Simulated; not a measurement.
# La3PdSe: what a guessed cell relaxes into, part 3 of 3

Where does this trial cell of La3PdSe go when cell and atoms are let free?

DFT PBE, scalar-relativistic, plane waves, PAW.

### 6 Relaxation on the finer mesh

The end of the coarse run is made exact in the group found at a tolerance of 0.06 Å and reduced to its primitive cell.

input.yaml

```yaml
crystal:
  lattice:
    - [5.6503976446, 0.0, 0.0]
    - [0.0, 5.6503976446, 0.0]
    - [0.0, 0.0, 5.6503976446]
  atoms:
    - { symbol: La, position: [0.0, 0.5, 0.5] }
    - { symbol: La, position: [0.5, 0.0, 0.5] }
    - { symbol: La, position: [0.5, 0.5, 0.0] }
    - { symbol: Pd, position: [0.5, 0.5, 0.5] }
    - { symbol: Se, position: [0.0, 0.0, 0.0] }
basis:
  ecutwfc: 420
kpoints:
  mp_grid: { grid: [8, 8, 8] }
hamiltonian:
  xc: pbe
scf:
  occupations: { method: gaussian, width: 0.1 }
output:
  forces: true
  stress: true
  eigenvalues: true
relax:
  adjacent_minimum: "off"
  f_tol: 0.01
  max_steps: 80
  cell: { stress_tol: 0.05 }
```

Run with:

```console
$ dft run input.yaml --threads 1 --pin off --max-ram 2048MiB --backend cpu --events-out ev --progress --plain --runs-dir out
```

What it wrote:

```text
Warning: RAYON_NUM_THREADS=1 ignored (pool sized by the plan → 1); use --threads N
Engine: dft, aarch64-unknown-linux-gnu
Pseudopotentials: kind: paw
Pseudopotential: La, paw, valence charge 11, recommended cutoff 420 eV (normal), La.paw
Pseudopotential: Pd, paw, valence charge 18, recommended cutoff 420 eV (normal), Pd.paw
Pseudopotential: Se, paw, valence charge 16, recommended cutoff 420 eV (normal), Se.paw
Functional definition: PBE
  parameter kappa = 0.804
  parameter beta = 0.06672455060314922
  exchange = pbe_x(kappa = kappa, mu = beta*pi^2/3)
  correlation = pbe_c(beta = beta)
Crystal: 5 atoms, lattice volume = 180.400 Å³
Basis set: ecut = 420 eV, 3575 PW (Γ), exchange–correlation on 80×80×80 points (8 copies of the dense FFT grid, shifted against one another)
Bands: 41, of which v1, the nominal top of the filled ones, is band 34 counted from 1 (33 counted from 0)
Symmetry: 48 space group operations
Space group: Pm-3m (ITA 221), of the structure as read, at distance tolerance 5.7e-5 Å
k-points: 35 of 512
Non-local potential: La, projectors of the file, l = 0: 3, l = 1: 2, l = 2: 2, l = 3: 3
Non-local potential: Pd, projectors of the file, l = 0: 2, l = 1: 2, l = 2: 2, l = 3: 1
Non-local potential: Se, projectors of the file, l = 0: 2, l = 1: 2, l = 2: 3, l = 3: 1
PAW form: soft (Blöchl's): semilocal exchange-correlation on the pseudo side does not see the compensation charge
PAW one-centre angular grid: La, 590 points (default); XC on 64 Gauss nodes
PAW one-centre angular grid: Pd, 590 points (default); XC on 64 Gauss nodes
PAW one-centre angular grid: Se, 590 points (default); XC on 64 Gauss nodes
Initial density: superposition of atomic densities (neutral atoms: chi_scale 0, normalization atom), corrected by the library's trained network
Initial wavefunctions: pseudopotential atomic-orbital guess
Functional: x = pbe(κ = 0.804, μ = 0.2195149727645171), c = pbe(β = 0.06672455060314922)
SCF iter   1: F=—  HF=-31194.322338 eV  |F-HF|=—  |Δ(HF+E_count)|=         —  Δρ=6.73e-3  dr2=3.75e-1  ethr=1.77e-3  ⟨swp⟩=7.3  Hψ=6187  notcnv=0
preconditioner: auto → Kerker (q_TF=auto, 2.313 Å⁻¹)  [metal: Δε(μ)=0.009 eV  Ē_g=10.157 eV  σ=0.100 eV  W_gap=0.05  n_scr=32 (ndim 8)  ℏωp=18.1 eV  f_vac=0.000  D(μ)=6.10/eV (n_scr^D=32)]
SCF iter   2: F=—  HF=-31194.278377 eV  |F-HF|=—  |Δ(HF+E_count)|=   4.40e-2  Δρ=3.75e-3  dr2=7.80e-2  ethr=5.60e-4  ⟨swp⟩=2.9  Hψ=2408  notcnv=0  defer=13
SCF iter   3: F=—  HF=-31194.265830 eV  |F-HF|=—  |Δ(HF+E_count)|=   1.25e-2  Δρ=2.30e-3  dr2=3.47e-2  ethr=1.16e-4  ⟨swp⟩=2.2  Hψ=1844  notcnv=0  defer=16
SCF iter   4: F=—  HF=-31194.260914 eV  |F-HF|=—  |Δ(HF+E_count)|=   4.92e-3  Δρ=8.11e-4  dr2=1.39e-3  ethr=5.18e-5  ⟨swp⟩=2.0  Hψ=1780  notcnv=0  defer=13
SCF iter   5: F=—  HF=-31194.260864 eV  |F-HF|=—  |Δ(HF+E_count)|=   5.07e-5  Δρ=3.07e-4  dr2=2.71e-4  ethr=2.07e-6  ⟨swp⟩=2.1  Hψ=2430  notcnv=0  defer=15
SCF iter   6: F=—  HF=-31194.260855 eV  |F-HF|=—  |Δ(HF+E_count)|=   8.23e-6  Δρ=1.16e-4  dr2=4.73e-5  ethr=4.04e-7  ⟨swp⟩=2.0  Hψ=2416  notcnv=0  defer=15
SCF iter   7: F=—  HF=-31194.260923 eV  |F-HF|=—  |Δ(HF+E_count)|=   6.72e-5  Δρ=3.43e-5  dr2=8.04e-6  ethr=7.06e-8  ⟨swp⟩=2.4  Hψ=2125  notcnv=0  defer=36
SCF iter   8: F=—  HF=-31194.260922 eV  |F-HF|=—  |Δ(HF+E_count)|=   7.45e-7  Δρ=7.70e-6  dr2=2.18e-7  ethr=1.20e-8  ⟨swp⟩=2.1  Hψ=1724  notcnv=0  defer=36
SCF iter   9: F=-31194.260922 eV  HF=-31194.260922 eV  |F-HF|=3.19e-9  |Δ(HF+E_count)|=   2.60e-8  Δρ=2.41e-6  dr2=1.97e-8  ethr=1.49e-10  ⟨swp⟩=16.5  Hψ=7421  notcnv=0
SCF 1 converged in 9 iterations: F = -31194.260922 eV  dr2 = 1.97e-8
relax step   1: F+E_penalty+E_count = -31194.26092200 eV  Δ(F+E_penalty+E_count) = +0.000e0 eV  max|allowed force component| = 6.611e-29 eV/Å  Δτ_max = 0.0000 Å  P = +0.070 GPa  Ω = 180.400 Å³  (9 SCF iters, dr2 threshold 1.00e-7 eV, accepted)
Crystal: 5 atoms, lattice volume = 180.726 Å³
Initial density: handed on by an earlier stage of this run
Initial wavefunctions: those handed on with the density
iter 1 solved again at ethr=3.86e-7 eV; its pass at ethr=3.10e-3 eV (dr2=2.59e-4 eV) is discarded
SCF iter   1: F=—  HF=-31194.260962 eV  |F-HF|=—  |Δ(HF+E_count)|=         —  Δρ=2.58e-4  dr2=2.90e-4  ethr=3.86e-7  ⟨swp⟩=2.6  Hψ=7887  notcnv=0
preconditioner: auto → Kerker (q_TF=auto, 2.312 Å⁻¹)  [metal: Δε(μ)=0.003 eV  Ē_g=10.094 eV  σ=0.100 eV  W_gap=0.02  n_scr=32 (ndim 8)  ℏωp=18.1 eV  f_vac=0.000  D(μ)=6.70/eV (n_scr^D=56)]
SCF iter   2: F=—  HF=-31194.260916 eV  |F-HF|=—  |Δ(HF+E_count)|=   4.61e-5  Δρ=1.33e-4  dr2=5.27e-5  ethr=3.86e-7  ⟨swp⟩=2.0  Hψ=1822  notcnv=0
SCF iter   3: F=—  HF=-31194.260974 eV  |F-HF|=—  |Δ(HF+E_count)|=   5.87e-5  Δρ=5.15e-5  dr2=1.45e-5  ethr=7.86e-8  ⟨swp⟩=2.1  Hψ=1973  notcnv=0
SCF iter   4: F=—  HF=-31194.260971 eV  |F-HF|=—  |Δ(HF+E_count)|=   3.53e-6  Δρ=2.33e-5  dr2=1.61e-6  ethr=2.17e-8  ⟨swp⟩=2.0  Hψ=1796  notcnv=0
SCF iter   5: F=—  HF=-31194.260968 eV  |F-HF|=—  |Δ(HF+E_count)|=   2.28e-6  Δρ=7.38e-6  dr2=1.46e-7  ethr=2.40e-9  ⟨swp⟩=2.2  Hψ=1749  notcnv=0
SCF iter   6: F=—  HF=-31194.260968 eV  |F-HF|=—  |Δ(HF+E_count)|=   3.83e-9  Δρ=2.47e-6  dr2=1.44e-8  ethr=2.17e-10  ⟨swp⟩=2.0  Hψ=2490  notcnv=0
SCF iter   7: F=-31194.260968 eV  HF=-31194.260968 eV  |F-HF|=6.48e-10  |Δ(HF+E_count)|=   2.79e-9  Δρ=8.65e-7  dr2=1.93e-9  ethr=1.84e-11  ⟨swp⟩=8.1  Hψ=6569  notcnv=0
SCF 2 converged in 7 iterations: F = -31194.260968 eV  dr2 = 1.93e-9
relax step   2: F+E_penalty+E_count = -31194.26096848 eV  Δ(F+E_penalty+E_count) = -4.648e-5 eV  max|allowed force component| = 1.749e-29 eV/Å  Δτ_max = 0.0000 Å  P = -0.002 GPa  Ω = 180.726 Å³  energy of the carried Pulay correction = -2.286e-5 eV  (7 SCF iters, dr2 threshold 1.23e-8 eV, accepted)
Initial wavefunctions: pseudopotential atomic-orbital guess (no wavefunctions were taken with the density)
iter 1 solved again at ethr=6.77e-7 eV; its pass at ethr=3.10e-3 eV (dr2=4.54e-4 eV) is discarded
SCF iter   1: F=—  HF=-31194.260842 eV  |F-HF|=—  |Δ(HF+E_count)|=         —  Δρ=5.74e-5  dr2=1.30e-7  ethr=6.77e-7  ⟨swp⟩=6.8  Hψ=10518  notcnv=0
eigensolver tolerance schedule: the retry pair's looser diagonalisation over-reported the residual by 3500.43 of it (diagonalisation noise at 3.25 of the residual, at the tolerance the schedule requests for it); recorded, not acted on — ethr = c·dr2/N_el stays at c = 1.0e-1
preconditioner: auto → Kerker (q_TF=auto, 2.312 Å⁻¹)  [metal: Δε(μ)=0.008 eV  Ē_g=10.106 eV  σ=0.100 eV  W_gap=0.04  n_scr=32 (ndim 8)  ℏωp=18.1 eV  f_vac=0.000  D(μ)=6.70/eV (n_scr^D=56)]
SCF iter   2: F=—  HF=-31194.260967 eV  |F-HF|=—  |Δ(HF+E_count)|=   1.25e-4  Δρ=2.90e-5  dr2=3.29e-8  ethr=1.93e-10  ⟨swp⟩=3.5  Hψ=3792  notcnv=0
SCF iter   3: F=—  HF=-31194.260986 eV  |F-HF|=—  |Δ(HF+E_count)|=   1.94e-5  Δρ=2.51e-6  dr2=3.26e-9  ethr=4.91e-11  ⟨swp⟩=2.3  Hψ=1981  notcnv=0
SCF iter   4: F=—  HF=-31194.260987 eV  |F-HF|=—  |Δ(HF+E_count)|=   1.14e-7  Δρ=4.57e-7  dr2=4.97e-10  ethr=4.86e-12  ⟨swp⟩=2.0  Hψ=2483  notcnv=0
SCF iter   5: F=—  HF=-31194.260987 eV  |F-HF|=—  |Δ(HF+E_count)|=  4.80e-10  Δρ=1.87e-7  dr2=5.19e-11  ethr=1.00e-12  ⟨swp⟩=2.0  Hψ=1652  notcnv=0
SCF iter   6: F=-31194.260987 eV  HF=-31194.260987 eV  |F-HF|=0.00e0  |Δ(HF+E_count)|=  8.73e-11  Δρ=7.70e-8  dr2=1.41e-11  ethr=1.00e-12  ⟨swp⟩=8.1  Hψ=6279  notcnv=0
SCF 3 converged in 6 iterations: F = -31194.260987 eV  dr2 = 1.41e-11
relax step   3: F+E_penalty+E_count = -31194.26098654 eV  Δ(F+E_penalty+E_count) = -1.806e-5 eV  max|allowed force component| = 3.971e-30 eV/Å  Δτ_max = 0.0000 Å  P = -0.002 GPa  Ω = 180.726 Å³  stress off target by 2.09e-3 GPa  SCF on the basis re-selected at this cell (its energy is not comparable with the rows above)  (6 SCF iters)
basis re-selected at this cell: Δ(F+E_penalty+E_count) = -1.806e-5 eV, ΔP = -0.000 GPa vs the last step (what re-selecting the basis moved, of the pressure what is left beyond the Pulay correction that the steps carried, after the strain that the cell walked since its last selection, with what the two solves' SCF thresholds leave and, on support functions, any second-order correction that the steps lacked; it is no measure of the basis error at this ecutwfc). This SCF's stress stands 2.09e-3 GPa from its target on what of the cell is left free (relax.cell.stress_tol is 5.00e-2 GPa) and its largest allowed force component is 3.97e-30 eV/Å (relax.f_tol is 1.00e-2 eV/Å): within both
SCF converged after 6 iterations
Free energy (F): -31194.260987 eV
Harris-Foulkes:  -31194.260987 eV  (|F-HF|=0.00e0)
Internal energy: -31194.227466 eV  (E = F + TS)
E sigma→0 (E₀):  -31194.244226 eV
Entropy (-TS):   -0.033520 eV (-6.704 meV/atom)
Fermi energy:    9.613178 eV
--- Per-component energies (eV) ---
  E_band       = -917.219283
  E_kinetic    = 1205.357111
  E_local      = -7511.742896  (includes V_loc(G=0)·N_el)
  E_nonlocal   = -91.876474
  E_hartree    = 3267.406616
  E_xc         = -687.903817
  E_vxc        = -748.387433  (∫ρ·V_xc dr)
  E_paw        = -21912.998687  (= ΣΔE_a)
  E_vpaw       = -305.382322  (= ΣTr[D̂ρ^β])
  E_aug_tail   = -0.000395  (compensation charges beyond the density's cutoff)
  E_ewald      = -5462.468925
  E_smearing   = -0.033520  (= −TS)
  E_closure    = -0.000000  (closes the sum)
  Σ components = -31194.260987   (vs F -31194.260987, Δ=0.00e0)
--- Forces (eV/Å), atoms counted from 1 ---
  atom   1  La     0.00000000     0.00000000    -0.00000000
  atom   2  La     0.00000000     0.00000000     0.00000000
  atom   3  La     0.00000000     0.00000000     0.00000000
  atom   4  Pd    -0.00000000     0.00000000     0.00000000
  atom   5  Se     0.00000000    -0.00000000     0.00000000
  max |Σ_I F_I| component: 3.02e-30 eV/Å
--- Stress (GPa, compression-positive) ---
       -0.002088       0.000000       0.000000
        0.000000      -0.002088       0.000000
        0.000000       0.000000      -0.002088
  P = ⅓ Tr σ = -0.0021 GPa (-0.021 kbar)
--- Band table (eV; the first three rows and the last of 35) ---
  k-point 0: bands = ["-76.1678", "-41.8942", "-41.8942", "-41.8942", "-38.2998", "-38.2998", "-38.2998", "-38.2993", "-38.2993", "-23.8262", "-23.7374", "-23.7374", "-7.7655", "-7.7655", "-7.7655", "-7.4541", "-7.4541", "-7.4541", "-7.2328", "-7.2328", "-7.2328", "-2.9151", "4.9379", "4.9379", "4.9379", "4.9559", "4.9559", "5.4066", "7.1978", "7.1978", "7.1978", "8.5150", "8.7550", "8.7550", "10.1185", "10.1185", "10.1185", "10.6477", "10.6837", "10.6837", "10.6837"]
  k-point 1: bands = ["-76.1678", "-41.8943", "-41.8942", "-41.8942", "-38.2998", "-38.2998", "-38.2998", "-38.2993", "-38.2993", "-23.8229", "-23.7396", "-23.7374", "-7.7564", "-7.7546", "-7.7546", "-7.4585", "-7.4585", "-7.4557", "-7.2677", "-7.2416", "-7.2416", "-2.9079", "4.9404", "4.9564", "4.9782", "4.9782", "5.0141", "5.5262", "6.9905", "7.1672", "7.1672", "8.6904", "8.8591", "8.9795", "10.1110", "10.1110", "10.1388", "10.6325", "10.6366", "10.7134", "10.7134"]
  k-point 2: bands = ["-76.1678", "-41.8943", "-41.8942", "-41.8942", "-38.2998", "-38.2998", "-38.2998", "-38.2993", "-38.2993", "-23.8139", "-23.7459", "-23.7373", "-7.7267", "-7.7248", "-7.7248", "-7.4726", "-7.4726", "-7.4595", "-7.3586", "-7.2627", "-7.2627", "-2.8905", "4.9464", "4.9576", "5.0746", "5.0791", "5.0791", "5.9198", "6.7121", "7.0983", "7.0983", "8.9588", "9.1514", "9.5387", "10.0549", "10.0549", "10.1972", "10.4328", "10.6010", "10.7848", "10.7848"]
  k-point 34: bands = ["-76.1678", "-41.8944", "-41.8944", "-41.8944", "-38.2998", "-38.2998", "-38.2998", "-38.2993", "-38.2993", "-23.7589", "-23.7589", "-23.7589", "-8.0401", "-7.7443", "-7.7443", "-7.7443", "-7.3634", "-7.3634", "-7.2797", "-7.2797", "-7.2797", "-2.8874", "5.5090", "5.5090", "5.5090", "5.9948", "5.9948", "6.9608", "6.9608", "6.9608", "7.8273", "7.8273", "7.8273", "9.4075", "9.5251", "10.4002", "10.4002", "10.4002", "10.7430", "10.7430", "10.7430"]
--- Relaxed structure (2 steps of the walk, 2 accepted, 1 SCFs on fresh bases) ---
  F+E_penalty+E_count = -31194.26098654 eV   max|allowed force component| = 3.971e-30 eV/Å   (the final SCF, on the basis selected at the relaxed cell)
  cell:  # Å, volume = 180.7261 Å³
    - [5.653797707121334, -3.209883240645393e-35, -8.024708101613482e-36]
    - [-3.209883240645393e-35, 5.653797707121334, -8.024708101613482e-36]
    - [-8.024708101613482e-36, -8.024708101613482e-36, 5.653797707121334]
  atoms:
    - { symbol: La, position: [-1.5533463374082726e-37, 0.5, 0.5] }
    - { symbol: La, position: [0.5, 6.879105208522406e-38, 0.5] }
    - { symbol: La, position: [0.5, 0.5, -9.98579788333867e-39] }
    - { symbol: Pd, position: [0.5, 0.5, 0.5] }
    - { symbol: Se, position: [1.9971595766677805e-37, -1.9971595766677806e-38, 2.884786055186794e-38] }
```

Wall time 77 s (1 thread of Arm Neoverse V1, shared host); peak memory 0.56 GiB.

The steps of the relaxation:

| step | E - E(step 1) (eV/cell) | largest force component (eV/Å) | pressure (GPa) | volume (Å³) |
| --- | --- | --- | --- | --- |
| 1 | 0.0000 | 0.0000 | 0.07 | 180.40 |
| 2 | 0.0000 | 0.0000 | 0.00 | 180.73 |
| 3 | -0.0001 | 0.0000 | 0.00 | 180.73 |

Step 1 is the start. Step 3 repeats the geometry before it on a plane-wave basis chosen anew for that cell, so its energy need not be comparable with the rows above.

|  | before | after | change |
| --- | --- | --- | --- |
| a (Å) | 5.650 | 5.654 | +0.1 % |
| b (Å) | 5.650 | 5.654 | +0.1 % |
| c (Å) | 5.650 | 5.654 | +0.1 % |
| volume (Å³/atom) | 36.08 | 36.15 | +0.2 % |
| shortest distance (Å) | 2.825 | 2.827 | +0.1 % |
| space group (0.01 Å) | Pm-3m | Pm-3m | same |

The run keeps the 48 symmetry operations of the start, so it could not have lowered the symmetry.

### 7 Changing settings: hubbard.sites [{species: La, l: f, u_eff: 1.0}], hubbard.double_counting fll, occupations.method tetrahedron, width left out

input.yaml

```yaml
crystal:
  lattice:
    - [5.6537977071, 0.0, 0.0]
    - [0.0, 5.6537977071, 0.0]
    - [0.0, 0.0, 5.6537977071]
  atoms:
    - { symbol: La, position: [0.0, 0.5, 0.5] }
    - { symbol: La, position: [0.5, 0.0, 0.5] }
    - { symbol: La, position: [0.5, 0.5, 0.0] }
    - { symbol: Pd, position: [0.5, 0.5, 0.5] }
    - { symbol: Se, position: [0.0, 0.0, 0.0] }
basis:
  ecutwfc: 420
kpoints:
  mp_grid: { grid: [8, 8, 8] }
hamiltonian:
  xc: pbe
  hubbard: { sites: [{ species: La, l: f, u_eff: 1.0 }], double_counting: fll }
scf:
  occupations: { method: tetrahedron }
output:
  forces: true
  eigenvalues: true
  stress: true
```

Run with:

```console
$ dft run input.yaml --threads 1 --pin off --max-ram 2048MiB --backend cpu --events-out ev --progress --plain --runs-dir out
```

What it wrote (excerpt; [...] marks lines left out):

```text
Warning: output.forces, output.stress, relax.cell or npt_langevin: where a Kohn–Sham band that disperses or a degenerate level is filled in part under the method tetrahedron, the forces or the stress that this run publishes need not agree with its energy (scf.occupations.method in the [...]
Warning: RAYON_NUM_THREADS=1 ignored (pool sized by the plan → 1); use --threads N
[...]
Fermi energy:    9.592161 eV
[...]
--- Forces (eV/Å), atoms counted from 1 ---
  atom   1  La     0.00000000     0.00000000    -0.00000000
  atom   2  La    -0.00000000    -0.00000000    -0.00000000
  atom   3  La    -0.00000000    -0.00000000    -0.00000000
  atom   4  Pd     0.00000000     0.00000000     0.00000000
  atom   5  Se    -0.00000000     0.00000000     0.00000000
[...]
--- Stress (GPa, compression-positive) ---
        0.211405      -0.000000       0.000000
        0.000000       0.211405       0.000000
        0.000000       0.000000       0.211405
  P = ⅓ Tr σ = 0.2114 GPa (2.114 kbar)
--- Band table (eV; the first three rows and the last of 35) ---
[...]
Occupation matrices written to <dir>
```

Run time: 49 s. Hardware: 1 thread of Arm Neoverse V1, shared host; peak memory 0.81 GiB.

| run | ending | energy change | pressure (GPa) | gap (eV) | force (eV/Å) | cycles | time |
| --- | --- | --- | --- | --- | --- | --- | --- |
| step 6 | converged | 0 | 0.0 | 0.00 | 0.00 | - | 77 s |
| variant | converged | +48.9 meV/atom (σ→0) (U changed: no physical gain or loss) | 0.2 | 0.00 | 0.00 | 11 | 49 s |

Changing the Hubbard U and smearing moves the energy by +48.9 meV/atom (σ→0 values). The U term adds an energy of its own, so the shift says nothing about which run is better.

### 8 Outcome

What follows sums up all 3 parts. Changes of volume or cell count from the first structure of part 1.

| quantity | value |
| --- | --- |
| symmetry at the end (tolerance 0.05 Å) | space group Pm-3m (No. 221) |
| conventional cell | a = 5.654 Å, b = 5.654 Å, c = 5.654 Å, α = 90.00°, β = 90.00°, γ = 90.00° |
| volume | 36.15 Å³/atom |
| energy over the elements | -0.41 eV/atom |
| gap on the mesh | none (metal) |

What this shows: The space group Pm-3m (No. 221) is kept, and the volume per atom grows by 37.2 % from the first guess. It lies below the elements, which doesn't yet make it stable: competing phases were not computed in this session. No finished test with a distortion of lower symmetry is shown, so the end may be a saddle point. Spin-orbit coupling is left out for La. A spin-polarised run here lost its starting moments, which speaks against magnetism, though one start doesn't rule it out. Other magnetic orders were not searched.
